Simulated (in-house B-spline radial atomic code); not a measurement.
**Bk³⁺ in a hard spherical wall**

Aim: energy and levels of Bk³⁺ squeezed by an impenetrable sphere of shrinking radius. More than one configuration is followed.

The numbers are computed with in-house B-spline radial atomic code version 1 (scalar-relativistic (spin-free one-electron X2C) Hartree-Fock, spin-polarised, average of configuration, Fermi nucleus, basis-set limit), except any that are marked as measured or tabulated.

### 1 The atom as given

* element: berkelium (Z = 97)
* charge: +3
* electrons: 94
* configuration: [Rn] 5f8
* Hamiltonian: scalar-relativistic (X2C)
* nucleus: Fermi, rms radius 5.815 fm

Outer shells as boxes (Hund's rule):

[Rn] 5f8
```
[Rn] core
5f [↑↓][↑ ][↑ ][↑ ][↑ ][↑ ][↑ ]
```

Where spins are not typed, each open shell is filled with up spins first.

Settings, as recorded:

```ini
Z = 97
electrons = 94.0
configuration = [Rn] 5f8
hamiltonian = x2c
method = hf
spin_polarised = True
nucleus = fermi
rms_radius = 5.815319278795736
mass_number = 247
atomic_mass = 247.070305889
speed_of_light = 137.035999084
```

From the earlier run of the reference: total energy -32077.713874 hartree. Levels, eight at most:

| orbital | occupation | energy (eV) | <r> (bohr) |
| --- | --- | --- | --- |
| 5d up | 5 | -174.10 | 0.7957 |
| 5d down | 5 | -162.77 | 0.7888 |
| 6s up | 1 | -95.730 | 1.329 |
| 6s down | 1 | -89.952 | 1.353 |
| 6p up | 3 | -58.969 | 1.599 |
| 6p down | 3 | -54.861 | 1.647 |
| 5f up | 7 | -41.338 | 1.130 |
| 5f down | 1 | -35.392 | 1.175 |

### 2 Wall at 4.17 bohr, configuration [Rn] 5f8

Changes to the settings of step 1:

```diff
@@ -11 +11,2 @@
 speed_of_light = 137.035999084
+wall_radius = 4.17
```

Results of the run (chosen fields of its result record, rounded):

```text
{
  "status": "converged",
  "iterations": 11,
  "energy [hartree]": {"total": -32077.692598, "kinetic": 40501.4466504, "nuclear": -83884.4498377, "coulomb": 11832.7769969, "exact_exchange": -527.466407609},
  "orbitals [hartree, bohr; first row names the columns]": [
    ["name", "occ", "eps", "<r>"],
    ["1s up", 1.0, -4866.3908, 0.011618],
    ["1s down", 1.0, -4866.3909, 0.011618],
    ["2s up", 1.0, -936.2038, 0.05172],
    ["2s down", 1.0, -936.20314, 0.051719],
    ["2p up", 3.0, -770.53424, 0.049062],
    ["2p down", 3.0, -770.53365, 0.049062],
    ["3s up", 1.0, -244.5103, 0.13557],
    ["3s down", 1.0, -244.45625, 0.13556],
    ["3p up", 3.0, -198.40395, 0.14046],
    ["3p down", 3.0, -198.34066, 0.14044],
    ["3d up", 5.0, -158.15712, 0.12947],
    ["3d down", 5.0, -158.08802, 0.12944],
    ["4s up", 1.0, -66.739002, 0.29344],
    ["4s down", 1.0, -66.707036, 0.29348],
    ["4p up", 3.0, -51.421008, 0.3161],
    ["4p down", 3.0, -51.393001, 0.3161],
    ["4d up", 5.0, -35.992972, 0.32883],
    ["4d down", 5.0, -35.959813, 0.3287],
    ["5s up", 1.0, -16.618243, 0.60755],
    ["5s down", 1.0, -16.424112, 0.60453],
    ["5p up", 3.0, -11.690109, 0.68122],
    ["5p down", 3.0, -11.419129, 0.67672],
    ["4f up", 7.0, -20.523411, 0.32081],
    ["4f down", 7.0, -20.437221, 0.32122],
    ["5d up", 5.0, -6.3810058, 0.79587],
    ["5d down", 5.0, -5.964755, 0.78896],
    ["6s up", 1.0, -3.5051806, 1.3295],
    ["6s down", 1.0, -3.2935634, 1.3527],
    ["6p up", 3.0, -2.1546719, 1.5918],
    ["6p down", 3.0, -2.0036766, 1.6355],
    ["5f up", 7.0, -1.5040256, 1.1265],
    ["5f down", 1.0, -1.2863361, 1.1653]
  ],
  "sum_r [bohr^k]": {"-1": 916.6483, "1": 47.71995, "2": 48.9143},
  "energy_minus_base [hartree]": 0.0212761236
}
```

Wall time 0.36 s (1 thread, shared host).

energy_minus_base is the energy less that of the reference run.

### 3 Wall at 2.11 bohr, configuration [Rn] 5f8

Changes to the settings of step 2:

```diff
@@ -11,2 +11,2 @@
 speed_of_light = 137.035999084
-wall_radius = 4.17
+wall_radius = 2.11
```

Results of the run:

```text
{
  "status": "converged",
  "iterations": 10,
  "energy [hartree]": {"total": -32069.9816473, "kinetic": 40544.552586, "nuclear": -84042.2737764, "coulomb": 11957.924159, "exact_exchange": -530.184615964},
  "orbitals [hartree, bohr; first row names the columns]": [
    ["name", "occ", "eps", "<r>"],
    ["1s up", 1.0, -4864.7889, 0.011618],
    ["1s down", 1.0, -4864.7897, 0.011618],
    ["2s up", 1.0, -934.65601, 0.05172],
    ["2s down", 1.0, -934.65548, 0.05172],
    ["2p up", 3.0, -768.98469, 0.049063],
    ["2p down", 3.0, -768.98429, 0.049062],
    ["3s up", 1.0, -243.00322, 0.13558],
    ["3s down", 1.0, -242.94477, 0.13556],
    ["3p up", 3.0, -196.89973, 0.14047],
    ["3p down", 3.0, -196.83114, 0.14045],
    ["3d up", 5.0, -156.646, 0.12949],
    ["3d down", 5.0, -156.57066, 0.12946],
    ["4s up", 1.0, -65.294938, 0.29353],
    ["4s down", 1.0, -65.26045, 0.29357],
    ["4p up", 3.0, -49.985205, 0.31626],
    ["4p down", 3.0, -49.955039, 0.31625],
    ["4d up", 5.0, -34.554907, 0.32918],
    ["4d down", 5.0, -34.518619, 0.32905],
    ["5s up", 1.0, -15.344579, 0.60996],
    ["5s down", 1.0, -15.131245, 0.60644],
    ["5p up", 3.0, -10.465515, 0.68667],
    ["5p down", 3.0, -10.164917, 0.68156],
    ["4f up", 7.0, -19.086222, 0.32135],
    ["4f down", 7.0, -18.991664, 0.32181],
    ["5d up", 5.0, -5.2361458, 0.80724],
    ["5d down", 5.0, -4.775249, 0.80109],
    ["6s up", 1.0, -2.4827548, 1.1995],
    ["6s down", 1.0, -2.2559032, 1.2079],
    ["6p up", 3.0, -0.75575693, 1.272],
    ["6p down", 3.0, -0.56970451, 1.2817],
    ["5f up", 7.0, -0.37941465, 1.0136],
    ["5f down", 1.0, -0.13722604, 1.0187]
  ],
  "sum_r [bohr^k]": {"-1": 918.2781, "1": 44.65292, "2": 38.53401},
  "energy_minus_base [hartree]": 7.73222685
}
```

Wall time 0.3 s (1 thread, shared host).

### 4 Wall at 4.17 bohr, configuration [Xe] 4f14 5d10 5f8 6s2 6p5 6f1

Settings, as recorded:

```ini
Z = 97
electrons = 94.0
configuration = [Xe] 4f14 5d10 5f8 6s2 6p5 6f1
hamiltonian = x2c
method = hf
spin_polarised = True
nucleus = fermi
rms_radius = 5.815319278795736
mass_number = 247
atomic_mass = 247.070305889
speed_of_light = 137.035999084
wall_radius = 4.17
```

Results of the run:

```text
{
  "status": "converged",
  "iterations": 11,
  "energy [hartree]": {"total": -32075.7597269, "kinetic": 40500.7171135, "nuclear": -83869.3243499, "coulomb": 11819.6625688, "exact_exchange": -526.815059347},
  "orbitals [hartree, bohr; first row names the columns]": [
    ["name", "occ", "eps", "<r>"],
    ["1s up", 1.0, -4866.5467, 0.011618],
    ["1s down", 1.0, -4866.5433, 0.011618],
    ["2s up", 1.0, -936.34716, 0.051719],
    ["2s down", 1.0, -936.34485, 0.051719],
    ["2p up", 3.0, -770.67868, 0.049062],
    ["2p down", 3.0, -770.67447, 0.049061],
    ["3s up", 1.0, -244.64626, 0.13557],
    ["3s down", 1.0, -244.58684, 0.13556],
    ["3p up", 3.0, -198.54044, 0.14046],
    ["3p down", 3.0, -198.47006, 0.14044],
    ["3d up", 5.0, -158.29387, 0.12947],
    ["3d down", 5.0, -158.21985, 0.12944],
    ["4s up", 1.0, -66.875653, 0.29344],
    ["4s down", 1.0, -66.836328, 0.29349],
    ["4p up", 3.0, -51.557806, 0.31611],
    ["4p down", 3.0, -51.521732, 0.31612],
    ["4d up", 5.0, -36.129709, 0.32884],
    ["4d down", 5.0, -36.091466, 0.32869],
    ["5s up", 1.0, -16.762757, 0.60767],
    ["5s down", 1.0, -16.54558, 0.60478],
    ["5p up", 3.0, -11.837753, 0.68143],
    ["5p down", 3.0, -11.54185, 0.67765],
    ["4f up", 7.0, -20.661244, 0.32081],
    ["4f down", 7.0, -20.568948, 0.32122],
    ["5d up", 5.0, -6.5338878, 0.79601],
    ["5d down", 5.0, -6.0933782, 0.78766],
    ["5f up", 7.0, -1.6550864, 1.1153],
    ["5f down", 1.0, -1.4053213, 1.1415],
    ["6s up", 1.0, -3.6530128, 1.3228],
    ["6s down", 1.0, -3.3113344, 1.3374],
    ["6p up", 3.0, -2.2858797, 1.5755],
    ["6p down", 2.0, -2.0633946, 1.6156],
    ["6f up", 1.0, -0.04654698, 2.5882]
  ],
  "sum_r [bohr^k]": {"-1": 916.493, "1": 48.45786, "2": 52.47234},
  "energy_minus_base [hartree]": 1.95414723
}
```

Run time: 0.43 s. Hardware: 1 thread, shared host.

### 5 Wall at 2.11 bohr, configuration [Xe] 4f14 5d10 5f8 6s2 6p5 6f1

Changes to the settings of step 4:

```diff
@@ -11,2 +11,2 @@
 speed_of_light = 137.035999084
-wall_radius = 4.17
+wall_radius = 2.11
```

Results of the run:

```text
{
  "status": "converged",
  "iterations": 9,
  "energy [hartree]": {"total": -32065.2217455, "kinetic": 40546.3232277, "nuclear": -84043.3037975, "coulomb": 11961.1887548, "exact_exchange": -529.429930592},
  "orbitals [hartree, bohr; first row names the columns]": [
    ["name", "occ", "eps", "<r>"],
    ["1s up", 1.0, -4864.7731, 0.011618],
    ["1s down", 1.0, -4864.7675, 0.011618],
    ["2s up", 1.0, -934.6073, 0.05172],
    ["2s down", 1.0, -934.60294, 0.051719],
    ["2p up", 3.0, -768.93845, 0.049062],
    ["2p down", 3.0, -768.93074, 0.049062],
    ["3s up", 1.0, -242.93756, 0.13558],
    ["3s down", 1.0, -242.86218, 0.13556],
    ["3p up", 3.0, -196.83635, 0.14047],
    ["3p down", 3.0, -196.74672, 0.14045],
    ["3d up", 5.0, -156.58423, 0.12949],
    ["3d down", 5.0, -156.4907, 0.12945],
    ["4s up", 1.0, -65.239708, 0.29356],
    ["4s down", 1.0, -65.187876, 0.29362],
    ["4p up", 3.0, -49.932348, 0.31631],
    ["4p down", 3.0, -49.883957, 0.31633],
    ["4d up", 5.0, -34.504221, 0.32927],
    ["4d down", 5.0, -34.454066, 0.32909],
    ["5s up", 1.0, -15.331416, 0.61043],
    ["5s down", 1.0, -15.062099, 0.60735],
    ["5p up", 3.0, -10.462098, 0.68729],
    ["5p down", 3.0, -10.105064, 0.68424],
    ["4f up", 7.0, -19.040001, 0.32144],
    ["4f down", 7.0, -18.92491, 0.32192],
    ["5d up", 5.0, -5.2447217, 0.80816],
    ["5d down", 5.0, -4.7352579, 0.80084],
    ["5f up", 7.0, -0.40353427, 1.017],
    ["5f down", 1.0, -0.10655595, 1.0182],
    ["6s up", 1.0, -2.5143014, 1.2017],
    ["6s down", 1.0, -2.1065674, 1.2054],
    ["6p up", 3.0, -0.79730722, 1.2738],
    ["6p down", 2.0, -0.49926628, 1.2799],
    ["6f up", 1.0, 4.1789984, 1.2502]
  ],
  "sum_r [bohr^k]": {"-1": 918.289, "1": 44.66327, "2": 38.64842},
  "energy_minus_base [hartree]": 12.4921286
}
```

Run time: 0.33 s. Hardware: 1 thread, shared host.

### 6 Wall at 4.17 bohr, configuration [Xe] 4f14 5d9 5f8 6s2 6p6 6f1

Settings, as recorded:

```ini
Z = 97
electrons = 94.0
configuration = [Xe] 4f14 5d9 5f8 6s2 6p6 6f1
hamiltonian = x2c
method = hf
spin_polarised = True
nucleus = fermi
rms_radius = 5.815319278795736
mass_number = 247
atomic_mass = 247.070305889
speed_of_light = 137.035999084
wall_radius = 4.17
```

Results of the run:

```text
{
  "status": "converged",
  "iterations": 11,
  "energy [hartree]": {"total": -32071.9891282, "kinetic": 40497.6876384, "nuclear": -83840.2598718, "coulomb": 11796.5948193, "exact_exchange": -526.011714107},
  "orbitals [hartree, bohr; first row names the columns]": [
    ["name", "occ", "eps", "<r>"],
    ["1s up", 1.0, -4866.8556, 0.011618],
    ["1s down", 1.0, -4866.8554, 0.011618],
    ["2s up", 1.0, -936.67561, 0.051719],
    ["2s down", 1.0, -936.65638, 0.051718],
    ["2p up", 3.0, -771.00696, 0.049062],
    ["2p down", 3.0, -770.98594, 0.04906],
    ["3s up", 1.0, -244.94756, 0.13557],
    ["3s down", 1.0, -244.87831, 0.13555],
    ["3p up", 3.0, -198.84206, 0.14046],
    ["3p down", 3.0, -198.76093, 0.14043],
    ["3d up", 5.0, -158.60209, 0.12947],
    ["3d down", 5.0, -158.50513, 0.12944],
    ["4s up", 1.0, -67.165867, 0.2934],
    ["4s down", 1.0, -67.107112, 0.29347],
    ["4p up", 3.0, -51.84531, 0.31607],
    ["4p down", 3.0, -51.791972, 0.31607],
    ["4d up", 5.0, -36.417469, 0.32878],
    ["4d down", 5.0, -36.347415, 0.329],
    ["5s up", 1.0, -17.040057, 0.60669],
    ["5s down", 1.0, -16.709053, 0.60272],
    ["5p up", 3.0, -12.100553, 0.6792],
    ["5p down", 3.0, -11.649397, 0.67437],
    ["4f up", 7.0, -20.949982, 0.32067],
    ["4f down", 7.0, -20.834802, 0.32099],
    ["5d up", 5.0, -6.7678545, 0.78946],
    ["5d down", 4.0, -6.2432264, 0.78446],
    ["5f up", 7.0, -1.8073079, 1.0752],
    ["5f down", 1.0, -1.4944673, 1.1247],
    ["6s up", 1.0, -3.7341574, 1.3057],
    ["6s down", 1.0, -3.494812, 1.3318],
    ["6p up", 3.0, -2.327458, 1.5541],
    ["6p down", 3.0, -2.1596645, 1.5943],
    ["6f up", 1.0, -0.063533324, 2.5935]
  ],
  "sum_r [bohr^k]": {"-1": 916.1945, "1": 48.77573, "2": 53.20983},
  "energy_minus_base [hartree]": 5.72474596
}
```

Wall time 0.42 s (1 thread, shared host).

### 7 Wall at 2.11 bohr, configuration [Xe] 4f14 5d9 5f8 6s2 6p6 6f1

Changes to the settings of step 6:

```diff
@@ -11,2 +11,2 @@
 speed_of_light = 137.035999084
-wall_radius = 4.17
+wall_radius = 2.11
```

Results of the run:

```text
{
  "status": "converged",
  "iterations": 10,
  "energy [hartree]": {"total": -32061.1904387, "kinetic": 40546.1179075, "nuclear": -84018.0625242, "coulomb": 11939.4726544, "exact_exchange": -528.7184764},
  "orbitals [hartree, bohr; first row names the columns]": [
    ["name", "occ", "eps", "<r>"],
    ["1s up", 1.0, -4865.0422, 0.011618],
    ["1s down", 1.0, -4865.0431, 0.011618],
    ["2s up", 1.0, -934.90543, 0.05172],
    ["2s down", 1.0, -934.88667, 0.051719],
    ["2p up", 3.0, -769.23555, 0.049062],
    ["2p down", 3.0, -769.21505, 0.049061],
    ["3s up", 1.0, -243.21671, 0.13558],
    ["3s down", 1.0, -243.13655, 0.13556],
    ["3p up", 3.0, -197.11552, 0.14047],
    ["3p down", 3.0, -197.02147, 0.14044],
    ["3d up", 5.0, -156.86946, 0.12949],
    ["3d down", 5.0, -156.75796, 0.12946],
    ["4s up", 1.0, -65.509974, 0.29352],
    ["4s down", 1.0, -65.446114, 0.2936],
    ["4p up", 3.0, -50.200325, 0.31627],
    ["4p down", 3.0, -50.142313, 0.31627],
    ["4d up", 5.0, -34.772805, 0.32922],
    ["4d down", 5.0, -34.696535, 0.3294],
    ["5s up", 1.0, -15.587086, 0.60942],
    ["5s down", 1.0, -15.22678, 0.60509],
    ["5p up", 3.0, -10.701645, 0.68486],
    ["5p down", 3.0, -10.21356, 0.67985],
    ["4f up", 7.0, -19.308619, 0.32133],
    ["4f down", 7.0, -19.176502, 0.32171],
    ["5d up", 5.0, -5.45097, 0.80158],
    ["5d down", 4.0, -4.8798469, 0.79794],
    ["5f up", 7.0, -0.54406562, 1.0027],
    ["5f down", 1.0, -0.19374428, 1.0142],
    ["6s up", 1.0, -2.5891271, 1.1954],
    ["6s down", 1.0, -2.3155113, 1.2046],
    ["6p up", 3.0, -0.85516292, 1.2695],
    ["6p down", 3.0, -0.62136395, 1.2788],
    ["6f up", 1.0, 4.0909816, 1.2574]
  ],
  "sum_r [bohr^k]": {"-1": 918.0294, "1": 44.95243, "2": 39.30952},
  "energy_minus_base [hartree]": 16.5234354
}
```

Run time: 0.36 s. Hardware: 1 thread, shared host.

### 8 Results against the radius

| configuration | radius (bohr) | energy above the free system (eV) | highest level (eV) |
| --- | --- | --- | --- |
| [Rn] 5f8 | 4.17 | 0.579 | -35.003 (5f down) |
| [Rn] 5f8 | 2.11 | 210.40 | -3.734 (5f down) |
| [Xe] 4f14 5d10 5f8 6s2 6p5 6f1 | 4.17 | 53.175 | -1.267 (6f up) |
| [Xe] 4f14 5d10 5f8 6s2 6p5 6f1 | 2.11 | 339.93 | 113.72 (6f up) |
| [Xe] 4f14 5d9 5f8 6s2 6p6 6f1 | 4.17 | 155.78 | -1.729 (6f up) |
| [Xe] 4f14 5d9 5f8 6s2 6p6 6f1 | 2.11 | 449.63 | 111.32 (6f up) |

What this shows: For [Rn] 5f8 the energy above the free reference is 0.579 eV at 4.17 bohr and 210.40 eV at 2.11 bohr. Of [Rn] 5f8 and [Xe] 4f14 5d10 5f8 6s2 6p5 6f1, the first stays lower at every radius that both share. At 2.11 bohr the lowest of all 3 is [Rn] 5f8. A hard wall is a crude model of an atom's surroundings.
